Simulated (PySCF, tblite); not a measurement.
# CH₄GeS: diradical character, part 4 of 4

tblite 0.8.0 and PySCF 2.14.0. Atoms count from 0. The steps go on from the part before.

### 18 Diradical character: BP86/def2-SVP, other SCF options, geometry of multiplicity 1

The job: settings as JSON, then the geometry in Å.

```
{"job": {"kind": "bs", "xc": "BP86", "basis": "def2-SVP", "rks": true, "grid": 1, "scf": {"max_cycle": 52}}, "charge": 0, "high_spin_multiplicity": 3}
Ge     3.601419    -0.723935    -1.237200
S      0.980167     0.669118     1.674053
C     -2.134218     0.082415     0.344260
H      5.900239     0.077604     0.541163
H     -3.177667     1.875522     0.256786
H     -3.159034    -1.232096     1.582335
H     -1.998301    -0.729902    -1.563566
```

With the program's defaults for keys left out, this is: BP86/def2-SVP high-spin, broken-symmetry and restricted single points, gas phase.

Output:

```text
high-spin state, multiplicity 3
final grid: 28800 points
cycle   1  E = -2514.0767964591  dE = -2.662e-01  |g| = 6.953e-01  |ddm| = 1.408e+00
cycle   2  E = -2503.8381413524  dE =  1.024e+01  |g| = 1.923e+00  |ddm| = 3.844e+00
cycle   3  E = -2510.5817229076  dE = -6.744e+00  |g| = 1.219e+00  |ddm| = 2.655e+00
cycle   4  E = -2513.7187650843  dE = -3.137e+00  |g| = 8.992e-01  |ddm| = 2.661e+00
cycle   5  E = -2514.6854133892  dE = -9.666e-01  |g| = 3.542e-01  |ddm| = 1.546e+00
cycle   6  E = -2509.2687901003  dE =  5.417e+00  |g| = 1.170e+00  |ddm| = 2.442e+00
cycle   7  E = -2512.3090565070  dE = -3.040e+00  |g| = 1.090e+00  |ddm| = 2.041e+00
cycle   8  E = -2510.6744353315  dE =  1.635e+00  |g| = 1.269e+00  |ddm| = 1.136e+00
cycle   9  E = -2512.3998580514  dE = -1.725e+00  |g| = 1.129e+00  |ddm| = 1.187e+00
cycle  10  E = -2510.5501052979  dE =  1.850e+00  |g| = 1.245e+00  |ddm| = 1.190e+00
[... 32 cycles left out ...]
cycle  43  E = -2514.1352890626  dE =  5.965e-01  |g| = 6.018e-01  |ddm| = 1.600e+00
cycle  44  E = -2514.8445215381  dE = -7.092e-01  |g| = 1.525e-01  |ddm| = 1.316e+00
cycle  45  E = -2513.1429825958  dE =  1.702e+00  |g| = 7.697e-01  |ddm| = 1.730e+00
cycle  46  E = -2514.0275958867  dE = -8.846e-01  |g| = 5.927e-01  |ddm| = 1.184e+00
cycle  47  E = -2514.0198869381  dE =  7.709e-03  |g| = 5.842e-01  |ddm| = 1.295e-01
cycle  48  E = -2513.7470521629  dE =  2.728e-01  |g| = 6.353e-01  |ddm| = 9.180e-01
cycle  49  E = -2513.8379102081  dE = -9.086e-02  |g| = 5.930e-01  |ddm| = 2.122e-01
cycle  50  E = -2514.6894724694  dE = -8.516e-01  |g| = 3.153e-01  |ddm| = 1.321e+00
cycle  51  E = -2514.7106549047  dE = -2.118e-02  |g| = 3.000e-01  |ddm| = 1.350e-01
cycle  52  E = -2514.3872765048  dE =  3.234e-01  |g| = 5.624e-01  |ddm| = 1.408e+00
SCF not converged, last energy = -2514.3872765048

broken-symmetry state, M_S = 0, start: spins of the second site flipped
final grid: 28800 points
cycle   1  E = -2505.1209456208  dE =  9.217e+00  |g| = 1.569e+00  |ddm| = 3.386e+00
cycle   2  E = -2358.4256997917  dE =  1.467e+02  |g| = 4.957e+00  |ddm| = 1.524e+01
cycle   3  E = -2482.5208631226  dE = -1.241e+02  |g| = 3.293e+00  |ddm| = 8.175e+00
cycle   4  E = -2512.9183741640  dE = -3.040e+01  |g| = 1.513e+00  |ddm| = 1.023e+01
cycle   5  E = -2510.8488112462  dE =  2.070e+00  |g| = 1.466e+00  |ddm| = 2.187e+00
cycle   6  E = -2508.6864217674  dE =  2.162e+00  |g| = 1.689e+00  |ddm| = 9.720e-01
cycle   7  E = -2503.0770576633  dE =  5.609e+00  |g| = 1.888e+00  |ddm| = 1.593e+00
cycle   8  E = -2502.9764666937  dE =  1.006e-01  |g| = 1.915e+00  |ddm| = 1.192e-01
cycle   9  E = -2507.8789747129  dE = -4.903e+00  |g| = 1.960e+00  |ddm| = 1.390e+00
cycle  10  E = -2492.4119498603  dE =  1.547e+01  |g| = 2.796e+00  |ddm| = 8.755e+00
[... 32 cycles left out ...]
cycle  43  E = -2514.0270383102  dE = -3.758e+00  |g| = 6.784e-01  |ddm| = 2.000e+00
cycle  44  E = -2513.9381885439  dE =  8.885e-02  |g| = 6.870e-01  |ddm| = 1.049e+00
cycle  45  E = -2514.1299194213  dE = -1.917e-01  |g| = 6.505e-01  |ddm| = 8.019e-01
cycle  46  E = -2513.5404215382  dE =  5.895e-01  |g| = 8.047e-01  |ddm| = 1.094e+00
cycle  47  E = -2514.0025710886  dE = -4.621e-01  |g| = 6.874e-01  |ddm| = 1.099e+00
cycle  48  E = -2514.1672986395  dE = -1.647e-01  |g| = 6.341e-01  |ddm| = 4.778e-01
cycle  49  E = -2505.0672336948  dE =  9.100e+00  |g| = 1.533e+00  |ddm| = 3.288e+00
cycle  50  E = -2513.5941681588  dE = -8.527e+00  |g| = 8.332e-01  |ddm| = 3.256e+00
cycle  51  E = -2504.9271119431  dE =  8.667e+00  |g| = 2.059e+00  |ddm| = 3.238e+00
cycle  52  E = -2514.6402438889  dE = -9.713e+00  |g| = 3.133e-01  |ddm| = 2.826e+00
SCF not converged, last energy = -2514.6402438889

<S^2> high spin = 2.6265, broken symmetry = 0.0058
E(HS) - E(BS) = 55519.92 cm-1
J_noodleman = -55519.92 cm-1
J_unprojected = -27759.96 cm-1
J_yamaguchi = -21185.34 cm-1

restricted closed-shell singlet
final grid: 28800 points
cycle   1  E = -2504.6120783937  dE =  9.738e+00  |g| = 2.524e+00  |ddm| = 4.862e+00
cycle   2  E = -2358.3663652094  dE =  1.462e+02  |g| = 6.979e+00  |ddm| = 2.159e+01
cycle   3  E = -2500.0844148371  dE = -1.417e+02  |g| = 3.947e+00  |ddm| = 1.215e+01
cycle   4  E = -2513.5183361109  dE = -1.343e+01  |g| = 2.083e+00  |ddm| = 1.576e+01
cycle   5  E = -2508.2489304367  dE =  5.269e+00  |g| = 2.585e+00  |ddm| = 4.233e+00
cycle   6  E = -2508.8764779144  dE = -6.275e-01  |g| = 2.396e+00  |ddm| = 6.432e-01
cycle   7  E = -2508.8933655095  dE = -1.689e-02  |g| = 2.957e+00  |ddm| = 3.386e+00
cycle   8  E = -2511.5736823907  dE = -2.680e+00  |g| = 2.423e+00  |ddm| = 2.705e+00
cycle   9  E = -2511.4836085547  dE =  9.007e-02  |g| = 2.450e+00  |ddm| = 1.875e-01
cycle  10  E = -2501.1283886616  dE =  1.036e+01  |g| = 3.851e+00  |ddm| = 4.177e+00
[... 32 cycles left out ...]
cycle  43  E = -2509.4444186976  dE = -1.419e-01  |g| = 2.251e+00  |ddm| = 1.918e-01
cycle  44  E = -2512.9029282164  dE = -3.459e+00  |g| = 1.808e+00  |ddm| = 2.541e+00
cycle  45  E = -2479.7142213634  dE =  3.319e+01  |g| = 5.537e+00  |ddm| = 1.599e+01
cycle  46  E = -2494.8615968236  dE = -1.515e+01  |g| = 4.346e+00  |ddm| = 3.891e+00
cycle  47  E = -2503.7998348519  dE = -8.938e+00  |g| = 2.759e+00  |ddm| = 3.461e+00
cycle  48  E = -2514.0531620104  dE = -1.025e+01  |g| = 1.062e+00  |ddm| = 1.513e+01
cycle  49  E = -2509.6617010082  dE =  4.391e+00  |g| = 1.919e+00  |ddm| = 4.250e+00
cycle  50  E = -2509.4539651628  dE =  2.077e-01  |g| = 1.867e+00  |ddm| = 2.556e+00
cycle  51  E = -2513.9747040762  dE = -4.521e+00  |g| = 1.082e+00  |ddm| = 3.637e+00
cycle  52  E = -2509.4995186296  dE =  4.475e+00  |g| = 1.731e+00  |ddm| = 3.814e+00
SCF not converged, last energy = -2509.4995186296
```

It took 30 s on 1 thread of Arm Neoverse V1, shared host; peak memory 0.43 GiB.

Diagnosis: the input is at fault (coordinates in bohr read as angstrom), so numbers printed on the way are no properties; the log names what stopped the run.

### 19 Spin gaps side by side

J for H = −2J S1·S2; the gap is low spin less high spin (projected; unprojected where the broken-symmetry state collapsed; or NEVPT2):

| step | level | geometry | J (cm⁻¹) | gap (kcal/mol) | time |
| --- | --- | --- | --- | --- | --- |
| 5 | CASSCF and SC-NEVPT2/def2-SVP (2,2) | geometry of multiplicity 3 | – | -11.7 | 2.6 s |
| 6 | HF/def2-SVP | geometry of multiplicity 3 | -1139 | -6.6 | 1.6 s |
| 12 | CASSCF and SC-NEVPT2/def2-SVP (2,2) | geometry of multiplicity 1 | – | -50.8 | 2.9 s |
| 13 | HF/def2-SVP | geometry of multiplicity 1 | – | -38.9 | 1.5 s |
| 14 | BP86/def2-SVP | geometry of multiplicity 1 | – | -53.6 | 8.3 s |
| 15 | TPSS/def2-SVP | geometry of multiplicity 1 | – | -51.9 | 17 s |
| 16 | OPBE/def2-SVP, grid 0 | geometry of multiplicity 1 | – | -47.5 | 7 s |
| 17 | BP86/ANO-RCC-MB, X2C, grid 4 | geometry of multiplicity 1 | – | -53.6 | 23 s |

CASSCF times leave out a start SCF that an earlier step had already made.

### 20 Results

What follows sums up all 4 parts.

| quantity | value |
| --- | --- |
| low less high spin (NEVPT2) (step 5, CASSCF and SC-NEVPT2/def2-SVP (2,2), geometry of multiplicity 3) | -11.7 kcal/mol |
| diradical index y0 (step 5, CASSCF and SC-NEVPT2/def2-SVP (2,2), geometry of multiplicity 3) | 0.12 |
| zero-field D (step 5, CASSCF and SC-NEVPT2/def2-SVP (2,2), geometry of multiplicity 3) | -16.133 cm⁻¹ |
| relaxed multiplicity 1 less 3 (PBE0-D3(BJ)/def2-SVP, unprojected, ⟨S²⟩ 0.00 and 2.01) | -36.8 kcal/mol |
| runs | 2 failed, 0 ended on unsound input |

**Reading.** The second-order spin-orbit part of D is doubtful here. Step 7 is set aside for J and the spin gap: the broken-symmetry state has ⟨S²⟩ 0.19 where antiparallel sites give about 1.0, so the electrons meant to stay apart are largely paired. Step 8 is set aside for J and the spin gap: the broken-symmetry state has ⟨S²⟩ 0.22 where antiparallel sites give about 1.0, so the electrons meant to stay apart are largely paired. Step 9 is set aside for J and the spin gap: the broken-symmetry state has ⟨S²⟩ 0.35 where antiparallel sites give about 1.0, so the electrons meant to stay apart are largely paired. Step 10 is set aside for J and the spin gap: the broken-symmetry state has ⟨S²⟩ 0.27 where antiparallel sites give about 1.0, so the electrons meant to stay apart are largely paired. At the multireference level the electrons (geometry of multiplicity 3) pair up, so the J of the broken-symmetry determinants there is a formal number. In steps 5, 12 y0 is under 0.15: in the low-spin state the magnetic electrons pair up in one orbital, so J is a formal number and only the gap is given.
